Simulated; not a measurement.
# BiF4: what a guessed cell relaxes into, part 2 of 2

The task: take a trial cell of BiF4 to zero force and stress.

DFT PBE, scalar-relativistic, plane waves, PAW.

**5. Relaxation on the finer mesh**

The end of the coarse run is made exact in the group found at a tolerance of 0.06 Å and reduced to its primitive cell.

input.yaml

```yaml
crystal:
  lattice:
    - [3.5314319098, 0.0, 0.0]
    - [0.0, 3.5314319098, 0.0]
    - [0.0, 0.0, 7.9272476915]
  atoms:
    - { symbol: Bi, position: [0.5, 0.5, 0.0] }
    - { symbol: F, position: [0.0, 0.0, 0.2832383613] }
    - { symbol: F, position: [0.0, 0.0, 0.7167616387] }
    - { symbol: F, position: [0.0, 0.0, 0.5] }
    - { symbol: F, position: [0.0, 0.0, 0.0] }
basis:
  ecutwfc: 420
kpoints:
  mp_grid: { grid: [10, 10, 6] }
hamiltonian:
  xc: pbe
scf:
  occupations: { method: gaussian, width: 0.1 }
output:
  forces: true
  stress: true
  eigenvalues: true
relax:
  adjacent_minimum: "off"
  f_tol: 0.01
  max_steps: 80
  cell: { stress_tol: 0.05 }
```

The run is started by

```bash
$ dft run input.yaml --threads 1 --pin off --max-ram 2048MiB --backend cpu --events-out ev --progress --plain --runs-dir out
```

The program printed:

```text
Warning: RAYON_NUM_THREADS=1 ignored (pool sized by the plan → 1); use --threads N
Engine: dft, aarch64-unknown-linux-gnu
Pseudopotentials: kind: paw
Pseudopotential: Bi, paw, valence charge 15, recommended cutoff 420 eV (normal), Bi.paw
Pseudopotential: F, paw, valence charge 7, recommended cutoff 420 eV (normal), F.paw
Functional definition: PBE
  parameter kappa = 0.804
  parameter beta = 0.06672455060314922
  exchange = pbe_x(kappa = kappa, mu = beta*pi^2/3)
  correlation = pbe_c(beta = beta)
Crystal: 5 atoms, lattice volume = 98.861 Å³
Basis set: ecut = 420 eV, 1951 PW (Γ), exchange–correlation on 48×48×108 points (8 copies of the dense FFT grid, shifted against one another)
Bands: 27, of which v1, the nominal top of the filled ones, is band 22 counted from 1 (21 counted from 0)
Symmetry: 16 space group operations
Space group: P4/mmm (ITA 123), of the structure as read, at distance tolerance 4.6e-5 Å
k-points: 84 of 600
Non-local potential: Bi, projectors of the file, l = 0: 2, l = 1: 2, l = 2: 2, l = 3: 2
Non-local potential: F, projectors of the file, l = 0: 2, l = 1: 2, l = 2: 1
PAW form: soft (Blöchl's): semilocal exchange-correlation on the pseudo side does not see the compensation charge
PAW one-centre angular grid: Bi, 590 points (default); XC on 64 Gauss nodes
PAW one-centre angular grid: F, 110 points (default); XC on 64 Gauss nodes
Initial density: superposition of atomic densities (neutral atoms: chi_scale 0, normalization atom), corrected by the library's trained network
Initial wavefunctions: pseudopotential atomic-orbital guess
Functional: x = pbe(κ = 0.804, μ = 0.2195149727645171), c = pbe(β = 0.06672455060314922)
SCF iter   1: F=—  HF=-15621.945335 eV  |F-HF|=—  |Δ(HF+E_count)|=         —  Δρ=5.58e-3  dr2=2.56e-2  ethr=1.77e-3  ⟨swp⟩=7.8  Hψ=11165  notcnv=0
preconditioner: auto → LDOS  [metal: Δε(μ)=0.024 eV  Ē_g=16.348 eV  σ=0.100 eV  W_gap=0.14  n_scr=16 (ndim 8)  ℏωp=24.5 eV  f_vac=0.262  D(μ)=2.22/eV (n_scr^D=16)  β→1.0]
SCF iter   2: F=—  HF=-15621.943976 eV  |F-HF|=—  |Δ(HF+E_count)|=   1.36e-3  Δρ=3.97e-3  dr2=1.11e-2  ethr=5.96e-5  ⟨swp⟩=2.5  Hψ=4663  notcnv=0  defer=36
SCF iter   3: F=—  HF=-15621.942394 eV  |F-HF|=—  |Δ(HF+E_count)|=   1.58e-3  Δρ=1.70e-3  dr2=1.93e-3  ethr=2.57e-5  ⟨swp⟩=2.0  Hψ=3336  notcnv=0  defer=36
SCF iter   4: F=—  HF=-15621.942135 eV  |F-HF|=—  |Δ(HF+E_count)|=   2.59e-4  Δρ=4.07e-4  dr2=1.38e-4  ethr=4.49e-6  ⟨swp⟩=1.3  Hψ=2260  notcnv=0  defer=36
SCF iter   5: F=—  HF=-15621.942125 eV  |F-HF|=—  |Δ(HF+E_count)|=   1.00e-5  Δρ=1.25e-4  dr2=1.18e-5  ethr=3.22e-7  ⟨swp⟩=2.6  Hψ=3510  notcnv=0  defer=36
SCF iter   6: F=—  HF=-15621.942646 eV  |F-HF|=—  |Δ(HF+E_count)|=   5.21e-4  Δρ=5.22e-5  dr2=1.93e-6  ethr=2.75e-8  ⟨swp⟩=2.0  Hψ=4021  notcnv=0  defer=36
SCF iter   7: F=-15621.942646 eV  HF=-15621.942646 eV  |F-HF|=1.20e-8  |Δ(HF+E_count)|=   8.37e-8  Δρ=5.62e-6  dr2=1.12e-8  ethr=2.33e-10  ⟨swp⟩=8.0  Hψ=11543  notcnv=0
SCF 1 converged in 7 iterations: F = -15621.942646 eV  dr2 = 1.12e-8
relax step   1: F+E_penalty+E_count = -15621.94264608 eV  Δ(F+E_penalty+E_count) = +0.000e0 eV  max|allowed force component| = 6.886e-3 eV/Å  Δτ_max = 0.0000 Å  P = -0.474 GPa  Ω = 98.861 Å³  (7 SCF iters, dr2 threshold 1.00e-7 eV, accepted)
Crystal: 5 atoms, lattice volume = 97.316 Å³
Basis set: ecut = 420 eV, 1911 PW (Γ), exchange–correlation on 48×48×108 points (8 copies of the dense FFT grid, shifted against one another)
Initial density: handed on by an earlier stage of this run
Initial wavefunctions: those handed on with the density
iter 1 solved again at ethr=3.37e-5 eV; its pass at ethr=3.10e-3 eV (dr2=1.45e-2 eV) is discarded
SCF iter   1: F=—  HF=-15621.951359 eV  |F-HF|=—  |Δ(HF+E_count)|=         —  Δρ=3.00e-3  dr2=1.41e-2  ethr=3.37e-5  ⟨swp⟩=1.2  Hψ=12412  notcnv=0
preconditioner: auto → LDOS  [metal: Δε(μ)=0.019 eV  Ē_g=16.405 eV  σ=0.100 eV  W_gap=0.10  n_scr=16 (ndim 8)  ℏωp=24.7 eV  f_vac=0.256  D(μ)=2.06/eV (n_scr^D=8)  β→1.0]
SCF iter   2: F=—  HF=-15621.948860 eV  |F-HF|=—  |Δ(HF+E_count)|=   2.50e-3  Δρ=1.90e-3  dr2=2.31e-3  ethr=3.29e-5  ⟨swp⟩=2.3  Hψ=3127  notcnv=0
SCF iter   3: F=—  HF=-15621.948603 eV  |F-HF|=—  |Δ(HF+E_count)|=   2.57e-4  Δρ=1.10e-3  dr2=8.91e-4  ethr=5.38e-6  ⟨swp⟩=2.0  Hψ=3835  notcnv=0
SCF iter   4: F=—  HF=-15621.948491 eV  |F-HF|=—  |Δ(HF+E_count)|=   1.12e-4  Δρ=3.91e-4  dr2=1.42e-4  ethr=2.07e-6  ⟨swp⟩=1.3  Hψ=2303  notcnv=0
SCF iter   5: F=—  HF=-15621.948869 eV  |F-HF|=—  |Δ(HF+E_count)|=   3.78e-4  Δρ=1.38e-4  dr2=1.75e-5  ethr=3.31e-7  ⟨swp⟩=2.0  Hψ=3144  notcnv=0
SCF iter   6: F=-15621.948869 eV  HF=-15621.948869 eV  |F-HF|=1.17e-7  |Δ(HF+E_count)|=   5.79e-7  Δρ=2.66e-5  dr2=4.82e-7  ethr=1.16e-9  ⟨swp⟩=6.0  Hψ=12604  notcnv=0
SCF 2 converged in 6 iterations: F = -15621.948869 eV  dr2 = 4.82e-7
relax step   2: F+E_penalty+E_count = -15621.94886866 eV  Δ(F+E_penalty+E_count) = -6.223e-3 eV  max|allowed force component| = 2.020e-3 eV/Å  Δτ_max = 0.0021 Å  P = +0.283 GPa  Ω = 97.316 Å³  energy of the carried Pulay correction = +5.594e-3 eV  (6 SCF iters, dr2 threshold 5.00e-7 eV, accepted)
Crystal: 5 atoms, lattice volume = 97.905 Å³
iter 1 solved again at ethr=6.16e-6 eV; its pass at ethr=3.10e-3 eV (dr2=2.65e-3 eV) is discarded
SCF iter   1: F=—  HF=-15621.947614 eV  |F-HF|=—  |Δ(HF+E_count)|=         —  Δρ=1.37e-3  dr2=2.74e-3  ethr=6.16e-6  ⟨swp⟩=2.4  Hψ=12151  notcnv=0
preconditioner: auto → LDOS  [metal: Δε(μ)=0.007 eV  Ē_g=16.388 eV  σ=0.100 eV  W_gap=0.04  n_scr=16 (ndim 8)  ℏωp=24.6 eV  f_vac=0.258  D(μ)=2.04/eV (n_scr^D=8)  β→1.0]
SCF iter   2: F=—  HF=-15621.947120 eV  |F-HF|=—  |Δ(HF+E_count)|=   4.95e-4  Δρ=8.92e-4  dr2=4.97e-4  ethr=6.16e-6  ⟨swp⟩=2.0  Hψ=2878  notcnv=0
SCF iter   3: F=—  HF=-15621.947524 eV  |F-HF|=—  |Δ(HF+E_count)|=   4.04e-4  Δρ=4.35e-4  dr2=1.40e-4  ethr=1.15e-6  ⟨swp⟩=2.0  Hψ=3546  notcnv=0
SCF iter   4: F=—  HF=-15621.947504 eV  |F-HF|=—  |Δ(HF+E_count)|=   1.97e-5  Δρ=1.35e-4  dr2=1.85e-5  ethr=3.27e-7  ⟨swp⟩=1.7  Hψ=2354  notcnv=0
SCF iter   5: F=—  HF=-15621.947502 eV  |F-HF|=—  |Δ(HF+E_count)|=   1.95e-6  Δρ=4.12e-5  dr2=1.46e-6  ethr=4.31e-8  ⟨swp⟩=2.8  Hψ=3838  notcnv=0
SCF iter   6: F=-15621.947502 eV  HF=-15621.947502 eV  |F-HF|=4.06e-9  |Δ(HF+E_count)|=   4.66e-8  Δρ=9.61e-6  dr2=7.18e-8  ethr=1.16e-9  ⟨swp⟩=7.2  Hψ=10147  notcnv=0
SCF 3 converged in 6 iterations: F = -15621.947502 eV  dr2 = 7.18e-8
relax step   3: F+E_penalty+E_count = -15621.94750195 eV  Δ(F+E_penalty+E_count) = +1.367e-3 eV  max|allowed force component| = 6.704e-3 eV/Å  Δτ_max = 0.0002 Å  P = -0.004 GPa  Ω = 97.905 Å³  energy of the carried Pulay correction = +3.368e-3 eV  (6 SCF iters, dr2 threshold 5.00e-7 eV, accepted)
Initial wavefunctions: pseudopotential atomic-orbital guess (no wavefunctions were taken with the density)
iter 1 solved again at ethr=1.25e-7 eV; its pass at ethr=3.10e-3 eV (dr2=5.36e-5 eV) is discarded
SCF iter   1: F=—  HF=-15621.943936 eV  |F-HF|=—  |Δ(HF+E_count)|=         —  Δρ=1.04e-4  dr2=2.60e-6  ethr=1.25e-7  ⟨swp⟩=3.9  Hψ=18204  notcnv=0
preconditioner: auto → LDOS  [metal: Δε(μ)=0.012 eV  Ē_g=16.384 eV  σ=0.100 eV  W_gap=0.07  n_scr=16 (ndim 8)  ℏωp=24.6 eV  f_vac=0.258  D(μ)=2.06/eV (n_scr^D=8)  β→1.0]
SCF iter   2: F=—  HF=-15621.944379 eV  |F-HF|=—  |Δ(HF+E_count)|=   4.43e-4  Δρ=9.57e-5  dr2=5.55e-6  ethr=6.05e-9  ⟨swp⟩=2.0  Hψ=4098  notcnv=0
SCF iter   3: F=—  HF=-15621.944378 eV  |F-HF|=—  |Δ(HF+E_count)|=   9.11e-7  Δρ=2.01e-5  dr2=1.50e-7  ethr=6.05e-9  ⟨swp⟩=2.0  Hψ=3408  notcnv=0
SCF iter   4: F=—  HF=-15621.944378 eV  |F-HF|=—  |Δ(HF+E_count)|=   3.90e-8  Δρ=9.95e-6  dr2=6.58e-8  ethr=3.49e-10  ⟨swp⟩=2.0  Hψ=3568  notcnv=0
SCF iter   5: F=—  HF=-15621.944378 eV  |F-HF|=—  |Δ(HF+E_count)|=   4.87e-9  Δρ=3.79e-6  dr2=8.64e-9  ethr=1.53e-10  ⟨swp⟩=2.0  Hψ=2447  notcnv=0
SCF iter   6: F=—  HF=-15621.944378 eV  |F-HF|=—  |Δ(HF+E_count)|=   1.92e-9  Δρ=8.83e-7  dr2=5.91e-10  ethr=2.01e-11  ⟨swp⟩=2.1  Hψ=2830  notcnv=0
SCF iter   7: F=—  HF=-15621.944378 eV  |F-HF|=—  |Δ(HF+E_count)|=  1.46e-11  Δρ=3.09e-7  dr2=5.93e-11  ethr=1.37e-12  ⟨swp⟩=2.3  Hψ=3638  notcnv=0
SCF iter   8: F=-15621.944378 eV  HF=-15621.944378 eV  |F-HF|=1.64e-11  |Δ(HF+E_count)|=  3.64e-12  Δρ=5.52e-8  dr2=3.77e-12  ethr=1.00e-12  ⟨swp⟩=5.7  Hψ=9175  notcnv=0
SCF 4 converged in 8 iterations: F = -15621.944378 eV  dr2 = 3.77e-12
relax step   4: F+E_penalty+E_count = -15621.94437843 eV  Δ(F+E_penalty+E_count) = +3.124e-3 eV  max|allowed force component| = 6.718e-3 eV/Å  Δτ_max = 0.0000 Å  P = -0.070 GPa  Ω = 97.905 Å³  stress off target by 8.31e-2 GPa  SCF on the basis re-selected at this cell (its energy is not comparable with the rows above)  (8 SCF iters)
basis re-selected at this cell: Δ(F+E_penalty+E_count) = +3.124e-3 eV, ΔP = -0.066 GPa vs the last step (what re-selecting the basis moved, of the pressure what is left beyond the Pulay correction that the steps carried, after the strain that the cell walked since its last selection, with what the two solves' SCF thresholds leave and, on support functions, any second-order correction that the steps lacked; it is no measure of the basis error at this ecutwfc). This SCF's stress stands 8.31e-2 GPa from its target on what of the cell is left free (relax.cell.stress_tol is 5.00e-2 GPa) and its largest allowed force component is 6.72e-3 eV/Å (relax.f_tol is 1.00e-2 eV/Å): not within both, so this SCF does not close the relaxation
Crystal: 5 atoms, lattice volume = 97.779 Å³
iter 1 solved again at ethr=2.09e-7 eV; its pass at ethr=3.10e-3 eV (dr2=9.00e-5 eV) is discarded
SCF iter   1: F=—  HF=-15621.944458 eV  |F-HF|=—  |Δ(HF+E_count)|=         —  Δρ=2.24e-4  dr2=9.12e-5  ethr=2.09e-7  ⟨swp⟩=2.7  Hψ=11923  notcnv=0
preconditioner: auto → LDOS  [metal: Δε(μ)=0.011 eV  Ē_g=16.390 eV  σ=0.100 eV  W_gap=0.06  n_scr=16 (ndim 8)  ℏωp=24.6 eV  f_vac=0.258  D(μ)=2.05/eV (n_scr^D=8)  β→1.0]
SCF iter   2: F=—  HF=-15621.944881 eV  |F-HF|=—  |Δ(HF+E_count)|=   4.23e-4  Δρ=1.13e-4  dr2=8.18e-6  ethr=2.09e-7  ⟨swp⟩=2.0  Hψ=3542  notcnv=0
SCF iter   3: F=—  HF=-15621.944867 eV  |F-HF|=—  |Δ(HF+E_count)|=   1.37e-5  Δρ=9.03e-5  dr2=6.04e-6  ethr=1.90e-8  ⟨swp⟩=2.0  Hψ=3568  notcnv=0
SCF iter   4: F=—  HF=-15621.944866 eV  |F-HF|=—  |Δ(HF+E_count)|=   9.51e-7  Δρ=2.08e-5  dr2=3.35e-7  ethr=1.41e-8  ⟨swp⟩=2.0  Hψ=2601  notcnv=0
SCF iter   5: F=—  HF=-15621.944866 eV  |F-HF|=—  |Δ(HF+E_count)|=   2.36e-8  Δρ=5.32e-6  dr2=2.10e-8  ethr=7.79e-10  ⟨swp⟩=2.7  Hψ=3803  notcnv=0
SCF iter   6: F=-15621.944866 eV  HF=-15621.944866 eV  |F-HF|=2.80e-10  |Δ(HF+E_count)|=   1.31e-8  Δρ=1.48e-6  dr2=1.50e-9  ethr=4.02e-11  ⟨swp⟩=5.9  Hψ=9325  notcnv=0
SCF 5 converged in 6 iterations: F = -15621.944866 eV  dr2 = 1.50e-9
relax step   5: F+E_penalty+E_count = -15621.94486616 eV  Δ(F+E_penalty+E_count) = -4.877e-4 eV  max|allowed force component| = 3.400e-3 eV/Å  Δτ_max = 0.0000 Å  P = -0.008 GPa  Ω = 97.779 Å³  energy of the carried Pulay correction = +4.544e-4 eV  (6 SCF iters, dr2 threshold 1.73e-8 eV, accepted)
iter 1 solved again at ethr=1.28e-7 eV; its pass at ethr=3.10e-3 eV (dr2=5.52e-5 eV) is discarded
SCF iter   1: F=—  HF=-15621.944037 eV  |F-HF|=—  |Δ(HF+E_count)|=         —  Δρ=4.78e-5  dr2=1.34e-6  ethr=1.28e-7  ⟨swp⟩=3.9  Hψ=18211  notcnv=0
preconditioner: auto → LDOS  [metal: Δε(μ)=0.010 eV  Ē_g=16.390 eV  σ=0.100 eV  W_gap=0.06  n_scr=16 (ndim 8)  ℏωp=24.6 eV  f_vac=0.258  D(μ)=2.05/eV (n_scr^D=8)  β→1.0]
SCF iter   2: F=—  HF=-15621.944474 eV  |F-HF|=—  |Δ(HF+E_count)|=   4.37e-4  Δρ=7.78e-5  dr2=3.91e-6  ethr=3.11e-9  ⟨swp⟩=2.0  Hψ=4109  notcnv=0
SCF iter   3: F=—  HF=-15621.944473 eV  |F-HF|=—  |Δ(HF+E_count)|=   5.01e-7  Δρ=2.49e-5  dr2=3.24e-7  ethr=3.11e-9  ⟨swp⟩=2.0  Hψ=2604  notcnv=0
SCF iter   4: F=—  HF=-15621.944473 eV  |F-HF|=—  |Δ(HF+E_count)|=   2.40e-8  Δρ=1.78e-5  dr2=1.95e-7  ethr=7.53e-10  ⟨swp⟩=1.0  Hψ=2269  notcnv=0
SCF iter   5: F=—  HF=-15621.944473 eV  |F-HF|=—  |Δ(HF+E_count)|=   2.28e-9  Δρ=3.36e-6  dr2=6.20e-9  ethr=4.54e-10  ⟨swp⟩=1.0  Hψ=2270  notcnv=0
SCF iter   6: F=—  HF=-15621.944473 eV  |F-HF|=—  |Δ(HF+E_count)|=  9.09e-11  Δρ=1.70e-6  dr2=1.83e-9  ethr=1.44e-11  ⟨swp⟩=2.0  Hψ=3234  notcnv=0
SCF iter   7: F=—  HF=-15621.944473 eV  |F-HF|=—  |Δ(HF+E_count)|=  9.46e-11  Δρ=3.36e-7  dr2=8.17e-11  ethr=4.27e-12  ⟨swp⟩=1.0  Hψ=2278  notcnv=0
SCF iter   8: F=-15621.944473 eV  HF=-15621.944473 eV  |F-HF|=1.09e-11  |Δ(HF+E_count)|=    0.00e0  Δρ=5.26e-8  dr2=1.93e-12  ethr=1.00e-12  ⟨swp⟩=5.6  Hψ=9469  notcnv=0
SCF 6 converged in 8 iterations: F = -15621.944473 eV  dr2 = 1.93e-12
relax step   6: F+E_penalty+E_count = -15621.94447303 eV  Δ(F+E_penalty+E_count) = +3.931e-4 eV  max|allowed force component| = 3.383e-3 eV/Å  Δτ_max = 0.0000 Å  P = -0.013 GPa  Ω = 97.779 Å³  stress off target by 1.75e-2 GPa  SCF on the basis re-selected at this cell (its energy is not comparable with the rows above)  (8 SCF iters)
basis re-selected at this cell: Δ(F+E_penalty+E_count) = +3.931e-4 eV, ΔP = -0.005 GPa vs the last step (what re-selecting the basis moved, of the pressure what is left beyond the Pulay correction that the steps carried, after the strain that the cell walked since its last selection, with what the two solves' SCF thresholds leave and, on support functions, any second-order correction that the steps lacked; it is no measure of the basis error at this ecutwfc). This SCF's stress stands 1.75e-2 GPa from its target on what of the cell is left free (relax.cell.stress_tol is 5.00e-2 GPa) and its largest allowed force component is 3.38e-3 eV/Å (relax.f_tol is 1.00e-2 eV/Å): within both
SCF converged after 8 iterations
Free energy (F): -15621.944473 eV
Harris-Foulkes:  -15621.944473 eV  (|F-HF|=1.09e-11)
Internal energy: -15621.934230 eV  (E = F + TS)
E sigma→0 (E₀):  -15621.939351 eV
Entropy (-TS):   -0.010243 eV (-2.049 meV/atom)
Fermi energy:    2.545316 eV
--- Per-component energies (eV) ---
  E_band       = -422.346806
  E_kinetic    = 1112.705567
  E_local      = -4886.275550  (includes V_loc(G=0)·N_el)
  E_nonlocal   = 855.559656
  E_hartree    = 1793.763498
  E_xc         = -466.155293
  E_vxc        = -547.174231  (∫ρ·V_xc dr)
  E_paw        = -11460.154784  (= ΣΔE_a)
  E_vpaw       = -544.696859  (= ΣTr[D̂ρ^β])
  E_aug_tail   = 0.007623  (compensation charges beyond the density's cutoff)
  E_ewald      = -2571.384945
  E_smearing   = -0.010243  (= −TS)
  E_closure    = 0.000000  (closes the sum)
  Σ components = -15621.944473   (vs F -15621.944473, Δ=0.00e0)
--- Forces (eV/Å), atoms counted from 1 ---
  atom   1  Bi     0.00000000     0.00000000     0.00000000
  atom   2  F      0.00000000     0.00000000     0.00338338
  atom   3  F      0.00000000     0.00000000    -0.00338338
  atom   4  F      0.00000000     0.00000000     0.00000000
  atom   5  F      0.00000000     0.00000000     0.00000000
  max |Σ_I F_I| component: 4.34e-19 eV/Å
--- Stress (GPa, compression-positive) ---
       -0.010362       0.000000       0.000000
        0.000000      -0.010362       0.000000
        0.000000       0.000000      -0.017502
  P = ⅓ Tr σ = -0.0127 GPa (-0.127 kbar)
--- Band table (eV; the first three rows and the last of 84) ---
  k-point 0: bands = ["-22.6549", "-22.0325", "-21.8772", "-21.8772", "-21.8650", "-21.4999", "-20.5827", "-19.0892", "-17.3563", "-8.9759", "-4.5750", "-4.3102", "-4.3102", "-2.3348", "-0.7817", "-0.7817", "0.0511", "0.0969", "0.0969", "1.2421", "1.2421", "2.1320", "4.0832", "6.8124", "6.8124", "8.9800", "9.3662"]
  k-point 1: bands = ["-22.6544", "-22.0325", "-21.8772", "-21.8772", "-21.8650", "-21.4974", "-20.5941", "-19.0710", "-17.3677", "-8.9776", "-4.4667", "-4.3101", "-4.3101", "-2.5820", "-0.7877", "-0.7877", "0.1073", "0.1073", "0.2435", "1.2372", "1.2372", "2.1538", "3.9968", "6.8118", "6.8118", "9.1280", "9.3670"]
  k-point 2: bands = ["-22.6534", "-22.0325", "-21.8772", "-21.8772", "-21.8650", "-21.4925", "-20.6165", "-19.0346", "-17.3909", "-8.9809", "-4.3096", "-4.3096", "-4.1560", "-3.1146", "-0.7992", "-0.7992", "0.1281", "0.1281", "0.5743", "1.2281", "1.2281", "2.2164", "3.8028", "6.8106", "6.8106", "9.3684", "9.5519"]
  k-point 83: bands = ["-22.8864", "-21.9101", "-21.9101", "-21.8641", "-21.8352", "-20.9680", "-20.5730", "-18.9665", "-17.3604", "-7.8203", "-5.5617", "-5.5617", "-3.6228", "-3.2374", "-1.2196", "-1.2196", "-0.2284", "-0.2284", "0.7721", "0.9901", "0.9901", "3.3834", "3.7109", "3.9656", "3.9656", "10.9118", "10.9118"]
--- Relaxed structure (4 steps of the walk, 4 accepted, 2 SCFs on fresh bases) ---
  F+E_penalty+E_count = -15621.94447303 eV   max|allowed force component| = 3.383e-3 eV/Å   (the final SCF, on the basis selected at the relaxed cell)
  cell:  # Å, volume = 97.7791 Å³
    - [3.5159906177979554, -5.515876785595231e-35, 0.0]
    - [-5.515876785595231e-35, 3.5159906177979554, 0.0]
    - [0.0, 0.0, 7.909526589176334]
  atoms:
    - { symbol: Bi, position: [0.5, 0.5, -1.4531712053113265e-21] }
    - { symbol: F, position: [-6.64667245376643e-35, 2.726839981032381e-36, 0.28294951179362976] }
    - { symbol: F, position: [-6.64667245376643e-35, 3.099650134689152e-36, 0.7170504882063703] }
    - { symbol: F, position: [-6.476244954951906e-35, 3.099650134689152e-36, 0.5] }
    - { symbol: F, position: [1.014043617946417e-34, -4.463070125205344e-36, -1.4531712053113265e-21] }
```

Run time: 82 s. Hardware: 1 thread of Arm Neoverse V1, shared host; peak memory 0.44 GiB.

Relaxation path:

```
step  energy from step 1 (eV/cell)  largest force component (eV/Å)  pressure (GPa)  volume (Å³)
   1                        0.0000                          0.0069           -0.47        98.86
   2                       -0.0062                          0.0020            0.28        97.32
   3                       -0.0049                          0.0067            0.00        97.91
   4                       -0.0017                          0.0067           -0.07        97.91
   5                       -0.0022                          0.0034           -0.01        97.78
   6                       -0.0018                          0.0034           -0.01        97.78
```

Step 1 is the start. Steps 4, 6 each repeat the geometry before them on a plane-wave basis chosen anew, so the energy can jump there without any move. The walk judges its steps with a correction for the finite basis (Pulay term) that this column leaves out, so accepted steps can climb here and lower ones be refused.

|  | before | after | change |
| --- | --- | --- | --- |
| a (Å) | 3.531 | 3.516 | -0.4 % |
| b (Å) | 3.531 | 3.516 | -0.4 % |
| c (Å) | 7.927 | 7.910 | -0.2 % |
| volume (Å³/atom) | 19.77 | 19.56 | -1.1 % |
| shortest distance (Å) | 1.718 | 1.717 | -0.1 % |
| space group (0.01 Å) | P4/mmm | P4/mmm | same |

Forces and stress were held to the start's 16 operations: a distortion of lower symmetry was not tested.

**6. Variant: ecutwfc 25.7 Ry, xc revpbe**

input.yaml

```yaml
crystal:
  lattice:
    - [3.5159906178, 0.0, 0.0]
    - [0.0, 3.5159906178, 0.0]
    - [0.0, 0.0, 7.9095265892]
  atoms:
    - { symbol: Bi, position: [0.5, 0.5, 0.0] }
    - { symbol: F, position: [0.0, 0.0, 0.2829495118] }
    - { symbol: F, position: [0.0, 0.0, 0.7170504882] }
    - { symbol: F, position: [0.0, 0.0, 0.5] }
    - { symbol: F, position: [0.0, 0.0, 0.0] }
basis:
  ecutwfc: "25.7 Ry"
kpoints:
  mp_grid: { grid: [10, 10, 6] }
hamiltonian:
  xc: revpbe
scf:
  occupations: { method: gaussian, width: 0.1 }
output:
  forces: true
  eigenvalues: true
  stress: true
```

The run is started by

```bash
$ dft run input.yaml --threads 1 --pin off --max-ram 2048MiB --backend cpu --events-out ev --progress --plain --runs-dir out
```

The program printed, cut to the lines that bear on the results:

```text
Warning: basis.ecutwfc = 349.6663132609458 eV is below the records' recommended 420 eV, and the density's cutoff is lower with it unless basis.ecutrho_ratio is high enough to keep the records' density cutoff: compare with a run at a higher cutoff
Warning: RAYON_NUM_THREADS=1 ignored (pool sized by the plan → 1); use --threads N
[...]
[... 3 set-up lines as earlier in the session ...]
Functional definition: revPBE
[...]
Fermi energy:    2.691089 eV
[...]
--- Forces (eV/Å), atoms counted from 1 ---
  atom   1  Bi     0.00000000     0.00000000     0.00000000
  atom   2  F     -0.00000000     0.00000000    -0.00214181
  atom   3  F      0.00000000     0.00000000     0.00214181
  atom   4  F      0.00000000    -0.00000000     0.00000000
  atom   5  F      0.00000000     0.00000000     0.00000000
[...]
--- Stress (GPa, compression-positive) ---
        1.371431       0.000000       0.000000
        0.000000       1.371431       0.000000
        0.000000       0.000000       2.166794
  P = ⅓ Tr σ = 1.6366 GPa (16.366 kbar)
--- Band table (eV; the first three rows and the last of 84) ---
[... band rows left out ...]
[...]
```

Wall time 10 s (1 thread of Arm Neoverse V1, shared host); peak memory 0.38 GiB.

```csv
run,ending,energy change,pressure (GPa),gap (eV),force (eV/Å),cycles,time
step 5,converged,-,0.0,0.00,0.00,-,82 s
variant,converged,not comparable,1.6,0.00,0.00,8,10 s
```

After a change of functional the difference of the totals has no physical meaning; the pressure goes from 0.0 to 1.6 GPa. The cutoff changed too. The cutoff is under what these potentials recommend, as the log warns, so basis error is mixed in.

**7. Results**

The summary covers parts 1 to 2.

| quantity | value |
| --- | --- |
| symmetry at the end (tolerance 0.05 Å) | space group P4/mmm (No. 123) |
| conventional cell | a = 3.516 Å, b = 3.516 Å, c = 7.910 Å, α = 90.00°, β = 90.00°, γ = 90.00° |
| volume | 19.56 Å³/atom |
| energy over the elements (uncorrected; H, N, O, F and Cl as molecules) | -0.60 eV/atom |
| gap on the mesh | none (metal) |

What this shows: The space group P4/mmm (No. 123) is kept, at nearly the size of the first guess. A negative formation energy is needed for stability but isn't enough; other structures and compounds were not set against it here. No finished test with a distortion of lower symmetry is shown, so the end may be a saddle point. Spin-orbit coupling is left out for Bi. The final runs have no spin polarisation, so no magnetic state was tried and one may lie lower. Where forces pass 15 eV/Å atoms stand far too close, the PAW spheres overlap strongly and those numbers are rough.
